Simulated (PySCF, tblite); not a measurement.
# C₆H₈AlF: geometry, infrared bands and NMR shifts

Wanted: the infrared bands and NMR shifts of C₆H₈AlF (`C=C[CH2][Al]([F])[C]#CC`), by calculation.

Programs: tblite 0.8.0 and PySCF 2.14.0, with density-fitted response routines of our own. Each step states its level of theory. These are calculated values for one molecule in the gas phase, unless marked as measured. Atoms count from 0, in the outputs and in this text.

### Step 1. Starting geometry

16 atoms, charge 0, multiplicity 1; geometry from: force field or distance geometry start.

Bonds of the start (Å): C0–C1 1.34, C1–C2 1.51, C2–Al3 2.00, Al3–F4 1.79, Al3–C5 1.93, C5–C6 1.21, C6–C7 1.47, C0–H8 1.09, C0–H9 1.08, C1–H10 1.08, C2–H11 1.12, C2–H12 1.12, C7–H13 1.11, C7–H14 1.11, C7–H15 1.11.

### Step 2. Geometry optimisation with GFN2-xTB

The job: settings as JSON, then the geometry in Å.

```
{"job": {"kind": "relax", "xc": "GFN2-xTB", "basis": "xTB"}, "charge": 0, "multiplicity": 1}
C     -1.940500     1.134400     0.518400
C     -2.446300     0.263600    -0.369600
C     -2.003300    -1.182400    -0.359100
Al    -0.187800    -1.380500    -1.162200
F      0.040200    -2.354700    -2.649100
C      1.315500    -0.478200    -0.345100
C      2.253500     0.095800     0.161600
C      3.389600     0.790600     0.786700
H     -2.278700     2.166000     0.502800
H     -1.216300     0.833700     1.261800
H     -3.186400     0.588000    -1.082200
H     -2.718100    -1.771600    -0.986800
H     -2.034900    -1.588500     0.679400
H      4.024500     1.231400    -0.011500
H      3.002600     1.596700     1.451500
H      3.978900     0.064500     1.387200
```

Command:

```console
$ OMP_NUM_THREADS=1 python probes_run.py task.json out
```

The driver reads the jobs from task.json and runs them one after another.

The program printed:

```text
step      E/eV     max force
  0    -617.41244    2.154
  1    -617.55506    1.505
  2    -617.60906    2.164
  3    -617.64407    1.301
  4    -617.66055    0.516
  5    -617.67233    0.288
  6    -617.68629    0.263
  7    -617.68975    0.161
  8    -617.69364    0.137
  9    -617.69610    0.137
 10    -617.69743    0.072
 11    -617.69801    0.063
 12    -617.69853    0.061
 13    -617.69910    0.078
 14    -617.69965    0.063
 15    -617.70009    0.058
 16    -617.70052    0.065
 17    -617.70103    0.067
 18    -617.70159    0.063
 19    -617.70211    0.066
 20    -617.70255    0.059
 21    -617.70301    0.050
 22    -617.70357    0.070
 23    -617.70422    0.070
 24    -617.70484    0.071
 25    -617.70538    0.052
 26    -617.70594    0.063
 27    -617.70667    0.082
 28    -617.70773    0.105
 29    -617.70910    0.123
 30    -617.71033    0.088
 31    -617.71099    0.051
 32    -617.71130    0.041
 33    -617.71158    0.054
 34    -617.71199    0.075
 35    -617.71250    0.068
 36    -617.71300    0.064
 37    -617.71338    0.051
 38    -617.71365    0.040
 39    -617.71392    0.051
 40    -617.71424    0.048
 41    -617.71460    0.056
 42    -617.71493    0.043
 43    -617.71522    0.041
 44    -617.71547    0.038
 45    -617.71570    0.042
 46    -617.71599    0.053
 47    -617.71645    0.062
 48    -617.71712    0.073
 49    -617.71800    0.083
 50    -617.71900    0.087
 51    -617.72004    0.083
 52    -617.72110    0.078
 53    -617.72181    0.150
 54    -617.72225    0.146
 55    -617.72351    0.071
 56    -617.72422    0.062
 57    -617.72590    0.075
 58    -617.72692    0.099
 59    -617.72881    0.134
 60    -617.73057    0.119
 61    -617.73246    0.120
 62    -617.73360    0.091
 63    -617.73424    0.087
 64    -617.73484    0.052
 65    -617.73529    0.049
 66    -617.73575    0.062
 67    -617.73633    0.066
 68    -617.73687    0.081
 69    -617.73742    0.067
 70    -617.73798    0.062
 71    -617.73860    0.074
 72    -617.73919    0.102
 73    -617.73979    0.065
 74    -617.74028    0.096
 75    -617.74068    0.048
 76    -617.74085    0.031
 77    -617.74103    0.048
 78    -617.74129    0.048
 79    -617.74163    0.038
 80    -617.74186    0.053
 81    -617.74211    0.074
 82    -617.74234    0.059
 83    -617.74281    0.056
 84    -617.74306    0.069
 85    -617.74339    0.047
 86    -617.74359    0.030
 87    -617.74374    0.031
 88    -617.74387    0.038
 89    -617.74407    0.040
 90    -617.74435    0.039
 91    -617.74473    0.046
 92    -617.74513    0.053
 93    -617.74539    0.073
 94    -617.74578    0.043
 95    -617.74607    0.035
 96    -617.74639    0.033
 97    -617.74659    0.034
 98    -617.74679    0.039
 99    -617.74697    0.038
100    -617.74721    0.040
101    -617.74747    0.043
102    -617.74774    0.040
103    -617.74795    0.053
104    -617.74823    0.040
105    -617.74853    0.042
106    -617.74883    0.039
107    -617.74902    0.033
108    -617.74916    0.025
109    -617.74925    0.048
110    -617.74932    0.042
111    -617.74939    0.018
112    -617.74945    0.019
113    -617.74949    0.015
114    -617.74952    0.010
115    -617.74954    0.010
116    -617.74955    0.010
```

Hardware: 1 thread of Intel Xeon at 2.70GHz, shared host.

Relaxation path: (not every step is listed)

```csv
step,energy from step 0 (eV),largest force (eV/Å)
0,0.0000,2.1540
1,-0.1426,1.5045
2,-0.1966,2.1643
3,-0.2316,1.3014
4,-0.2481,0.5157
5,-0.2599,0.2883
6,-0.2739,0.2633
7,-0.2773,0.1609
8,-0.2812,0.1372
18,-0.2892,0.0634
28,-0.2953,0.1045
38,-0.3012,0.0397
48,-0.3047,0.0734
58,-0.3145,0.0992
68,-0.3244,0.0807
78,-0.3289,0.0483
88,-0.3314,0.0384
98,-0.3344,0.0394
108,-0.3367,0.0254
111,-0.3370,0.0185
112,-0.3370,0.0188
113,-0.3371,0.0146
114,-0.3371,0.0102
115,-0.3371,0.0105
116,-0.3371,0.0098
```

Close pairs (by a distance rule), those that changed most:

| bond | before (Å) | after (Å) | change (Å) |
| --- | --- | --- | --- |
| Al3–F4 | 1.792 | 1.654 | -0.138 |
| C1–C2 | 1.512 | 1.487 | -0.025 |
| C6–C7 | 1.471 | 1.446 | -0.025 |
| C7–H14 | 1.114 | 1.090 | -0.024 |
| C2–H11 | 1.119 | 1.097 | -0.022 |
| C7–H15 | 1.111 | 1.090 | -0.021 |
| C7–H13 | 1.111 | 1.090 | -0.021 |
| C2–H12 | 1.116 | 1.097 | -0.019 |

The next job starts from the end point, and lists it.

### Step 3. Vibrational analysis with GFN2-xTB

The job: settings as JSON, then the geometry in Å.

```
{"job": {"kind": "ir", "xc": "GFN2-xTB", "basis": "xTB"}, "charge": 0, "multiplicity": 1}
C     -2.068596     0.894912     0.906232
C     -2.048006     0.401216    -0.322120
C     -2.091859    -1.046200    -0.659625
Al    -0.184979    -1.630947    -0.924827
F      0.099740    -3.088584    -1.653219
C      1.309828    -0.553922    -0.350154
C      2.229032     0.131993     0.045764
C      3.320822     0.953853     0.519490
H     -2.020543     1.953133     1.096520
H     -2.140147     0.254471     1.770495
H     -1.967053     1.076217    -1.165735
H     -2.693155    -1.219982    -1.560432
H     -2.558454    -1.613790     0.154798
H      3.877570     1.360813    -0.324681
H      2.931713     1.777768     1.118153
H      3.996488     0.357995     1.133170
```

The program printed:

```text
mode    cm-1     km/mol
  1      12.8      0.03
  2      19.7      1.05
  3      33.6      1.41
  4      58.4      0.80
  5      80.9      0.58
  6      97.7      2.87
  7     163.8     19.77
  8     222.3     26.41
  9     251.7     25.62
 10     320.9      1.72
 11     322.9      4.57
 12     394.2      3.99
 13     421.4     12.42
 14     573.5    118.58
 15     612.6     44.24
 16     677.4     89.21
 17     782.2    176.91
 18     866.2     18.06
 19     942.0      8.06
 20    1001.6      3.90
 21    1008.8     18.28
 22    1010.9      7.30
 23    1013.3      6.58
 24    1063.9      3.37
 25    1080.5     68.50
 26    1163.9      5.84
 27    1295.7      4.33
 28    1380.4      2.75
 29    1404.4      6.95
 30    1433.9      1.21
 31    1447.8      6.38
 32    1448.1      7.27
 33    1691.5     28.74
 34    2255.1    202.20
 35    2890.8     17.95
 36    2904.4     24.01
 37    3000.2     17.68
 38    3001.4     17.98
 39    3008.0     23.02
 40    3035.9     40.30
 41    3094.4     26.62
 42    3125.4     47.56
```

Hardware: 1 thread of Intel Xeon at 2.70GHz, shared host.

The strongest bands and the atoms that carry them (share of the mass-weighted mode):

```csv
cm⁻¹,km/mol,atoms
574,118.6,"Al3 34 %, H8 17 %, C1 16 %, H9 10 %"
613,44.2,"H12 30 %, H11 28 %, C2 26 %"
677,89.2,"C2 25 %, Al3 19 %, C1 14 %, H8 11 %"
782,176.9,"F4 50 %, Al3 47 %"
1080,68.5,"H11 37 %, C2 28 %, H12 26 %"
2255,202.2,"C6 55 %, C5 44 %"
3036,40.3,H10 92 %
3125,47.6,"H8 73 %, H9 17 %"
```

### Step 4. Shielding tensors: PBE0/pcSseg-1

Same as in step 3 but for these lines:

```diff
@@ -1,2 +1,2 @@
-{"job": {"kind": "ir", "xc": "GFN2-xTB", "basis": "xTB"}, "charge": 0, "multiplicity": 1}
+{"job": {"kind": "nmr", "xc": "PBE0", "basis": "pcSseg-1"}, "charge": 0, "multiplicity": 1}
 C     -2.068596     0.894912     0.906232
```

Method: GIAO PBE0/pcSseg-1 NMR shielding, non-relativistic, gas phase.

The program printed:

```text
coarse grid: 14192 points
cycle   1  E = -575.0151257505  dE =  6.847e-01  |g| = 7.731e-01  |ddm| = 3.876e+00
cycle   2  E = -574.9219548300  dE =  9.317e-02  |g| = 1.109e+00  |ddm| = 1.433e+00
cycle   3  E = -575.1367829748  dE = -2.148e-01  |g| = 1.438e-01  |ddm| = 7.715e-01
cycle   4  E = -575.1410228905  dE = -4.240e-03  |g| = 4.443e-02  |ddm| = 1.378e-01
cycle   5  E = -575.1412537514  dE = -2.309e-04  |g| = 3.391e-02  |ddm| = 4.944e-02
cycle   6  E = -575.1415258235  dE = -2.721e-04  |g| = 3.426e-03  |ddm| = 2.557e-02
cycle   7  E = -575.1415284605  dE = -2.637e-06  |g| = 1.167e-03  |ddm| = 3.748e-03
final grid: 133720 points
cycle   8  E = -575.1965036560  dE = -3.355e-05  |g| = 7.749e-03  |ddm| = 3.925e-02
cycle   9  E = -575.1964981158  dE =  5.540e-06  |g| = 9.049e-03  |ddm| = 1.458e-02
cycle  10  E = -575.1965194374  dE = -2.132e-05  |g| = 1.442e-03  |ddm| = 7.708e-03
cycle  11  E = -575.1965199088  dE = -4.714e-07  |g| = 3.368e-04  |ddm| = 1.307e-03
cycle  12  E = -575.1965199286  dE = -1.986e-08  |g| = 1.796e-04  |ddm| = 3.212e-04
cycle  13  E = -575.1965199361  dE = -7.441e-09  |g| = 4.425e-05  |ddm| = 1.467e-04
cycle  14  E = -575.1965199365  dE = -4.732e-10  |g| = 1.170e-05  |ddm| = 5.342e-05
converged SCF energy = -575.1965199365

GIAO shielding tensors (ppm)
atom      isotropic    diamagn.    paramagn.     s11        s22        s33       span
  0 C       68.165     255.470    -187.305    -45.931     92.513    157.912    203.842
  1 C       43.373     259.128    -215.755    -78.640     45.756    163.002    241.641
  2 C      164.365     254.416     -90.050    141.598    160.880    190.618     49.020
  3 Al     417.091     797.171    -380.080    361.440    383.191    506.642    145.201
  4 F      307.466     470.004    -162.537    206.875    335.424    380.100    173.226
  5 C       99.028     252.290    -153.262     15.066     17.450    264.567    249.501
  6 C       69.995     273.557    -203.562    -36.278    -28.846    275.111    311.389
  7 C      180.716     251.732     -71.016    171.574    172.404    198.170     26.597
  8 H       26.530      31.737      -5.207     23.074     26.241     30.274      7.200
  9 H       26.433      32.773      -6.340     22.840     26.313     30.148      7.308
 10 H       25.617      33.717      -8.100     23.452     25.668     27.732      4.280
 11 H       29.922      29.737       0.185     26.080     27.930     35.756      9.675
 12 H       29.746      31.257      -1.512     26.303     28.571     34.363      8.060
 13 H       29.675      26.888       2.787     24.773     27.805     36.447     11.675
 14 H       29.639      31.272      -1.633     24.448     28.504     35.964     11.516
 15 H       29.666      26.411       3.255     24.692     27.806     36.500     11.808
```

It took 52 s on 1 thread of Intel Xeon at 2.70GHz, shared host; peak memory 0.82 GiB.

The references, computed at this level on geometries of the same kind, shield at (ppm): 1H TMS 31.72, 13C TMS 186.9, 19F CFCl3 170.9, 27Al AlH4- 490.0. Their shielding less the atom's gives the shift. The references are single molecules in the gas phase, so shifts against H2O, NH3, PH3, H3PO4 or CFCl3 are not on the usual liquid scales and can be off by tens of ppm. Shifts against hydride references such as AlH4− lie on their own scale. Atoms listed in one row are averaged.

| atoms | environment | σ (ppm) | δ (ppm) |
| --- | --- | --- | --- |
| C1 | alkene CH | 43.4 | 143.6 |
| C0 | terminal =CH2 carbon | 68.2 | 118.8 |
| C6 | alkyne carbon | 70.0 | 116.9 |
| C5 | alkyne carbon | 99.0 | 87.9 |
| C2 | allylic sp3 CH2 bonded to Al | 164.4 | 22.6 |
| C7 | propargylic methyl carbon | 180.7 | 6.2 |
| H10 | hydrogen on an alkene CH | 25.62 | 6.10 |
| H9 | hydrogen on a terminal =CH2 carbon | 26.43 | 5.28 |
| H8 | hydrogen on a terminal =CH2 carbon | 26.53 | 5.19 |
| H13, H14, H15 | hydrogen on a propargylic methyl carbon | 29.66 | 2.06 |
| H11, H12 | hydrogen on an allylic sp3 CH2 bonded to Al | 29.83 | 1.88 |
| Al3 | aluminium bonded to 2 C, F | 417.1 | 72.9 |
| F4 | fluorine bonded to Al | 307.5 | -136.5 |

Charges from the same density, by scheme (e):

| atoms | Mulliken | IAO | Hirshfeld | ESP fit |
| --- | --- | --- | --- | --- |
| C0 | -0.16 | -0.34 | -0.12 | -0.71 |
| C1 | -0.24 | -0.12 | -0.05 | 0.34 |
| C2 | -0.56 | -0.62 | -0.20 | -0.98 |
| Al3 | 1.05 | 1.23 | 0.65 | 1.37 |
| F4 | -0.51 | -0.56 | -0.31 | -0.53 |
| C5 | -0.51 | -0.44 | -0.26 | -0.82 |
| C6 | 0.00 | 0.03 | -0.02 | 0.35 |
| C7 | -0.17 | -0.44 | -0.09 | -0.55 |

Mayer bond orders: C0–C1 1.96, C1–C2 1.01, C2–Al3 0.83, Al3–F4 0.88, Al3–C5 1.05, C5–C6 2.33, C6–C7 1.18.

Orbitals, density, ELF and potential are computed afterwards from the orbital file.

Frontier orbitals at PBE0/pcSseg-1, with the share of their density that lies nearest to each atom:

| orbital | energy (eV) | lies on |
| --- | --- | --- |
| HOMO | -6.83 | C0 34 %; C1 22 %; C2 13 % |
| LUMO | -1.12 | Al3 43 %; C5, C6 about 14 % each; F4 9 % |

ELF in a plane through or near 9 of the atoms.

Ten even steps from '0' (0.00) to '9' (1.00):
```
0000000000000000000000000000
0000000000000000000000000000
0000000000000000000000000000
0000000000000000210000000000
0000000000000039994000000000
0000000000000069997220000000
0000059980000037976662000000
0000189990000046427862000000
0000158961230037876520000000
0000351276674102568520000000
0000365684686611473441000000
0000122464823920882474100000
0000000157769767187564000000
0000000024556225012110000000
0000000001110167630000000000
0000000000000486862000000000
0000000000000367641000000000
0000000000000012100000000000
0000000000000000000000000000
0000000000000000000000000000
```
The map spans 13.4 Å across and 12.0 Å up, centred on the molecule. Atoms in the plane (x, y in Å): C0 (1.7, 1.7), C2 (2.3, -0.6), Al3 (0.7, -1.8), F4 (0.8, -3.4), C5 (-1.1, -1.0), C6 (-2.2, -0.4), C7 (-3.5, 0.2), H8 (1.4, 2.7), H14 (-3.4, 1.3).

On the surface of density 0.002 e/bohr³ the electrostatic potential runs from -1.50 V near F4 to 2.92 V near Al3.

### Step 5. Summary of results

| quantity | value |
| --- | --- |
| strongest single infrared mode (GFN2-xTB) | 2255 cm⁻¹, 202 km/mol |
| zero-point energy (GFN2-xTB) | 72.4 kcal/mol |
| 13C shifts against TMS (PBE0/pcSseg-1) | 143.6, 118.8, 116.9, 87.9, 22.6, 6.2 ppm |
| 1H shifts against TMS (PBE0/pcSseg-1, means over atoms taken as alike) | 6.10, 5.28, 5.19, 2.06, 1.88 ppm |
| 27Al shifts against AlH4- (PBE0/pcSseg-1) | 72.9 ppm |
| 19F shifts against CFCl3 (PBE0/pcSseg-1) | -136.5 ppm |
| surface potential, least and greatest | -1.50 V and 2.92 V |

What this shows: The optimisation took 116 steps and gained 0.337 eV; among the close pairs (by a distance rule), Al3–F4 changed most, from 1.792 to 1.654 Å. No mode is imaginary among the 42: a minimum at this level. The strongest single mode, at 2255 cm⁻¹, moves mainly C6 and C5. Unscaled tight-binding wavenumbers are off by several per cent, some by more. Its intensities can rank the bands wrongly. The most deshielded carbon is C1 (alkene CH), at 143.6 ppm: the olefinic region. The most deshielded hydrogen is H10 (hydrogen on an alkene CH), at 6.10 ppm: a vinylic proton, deshielded by the sp2 carbon and the C=C anisotropy. At PBE0/pcSseg-1: The widest tensor belongs to C6: span 311 ppm, with a paramagnetic part of -204 ppm. By nearest atom (PBE0/pcSseg-1), the HOMO sits on C0 34 %; C1 22 % and the LUMO on Al3 43 %; C5, C6 about 14 % each.
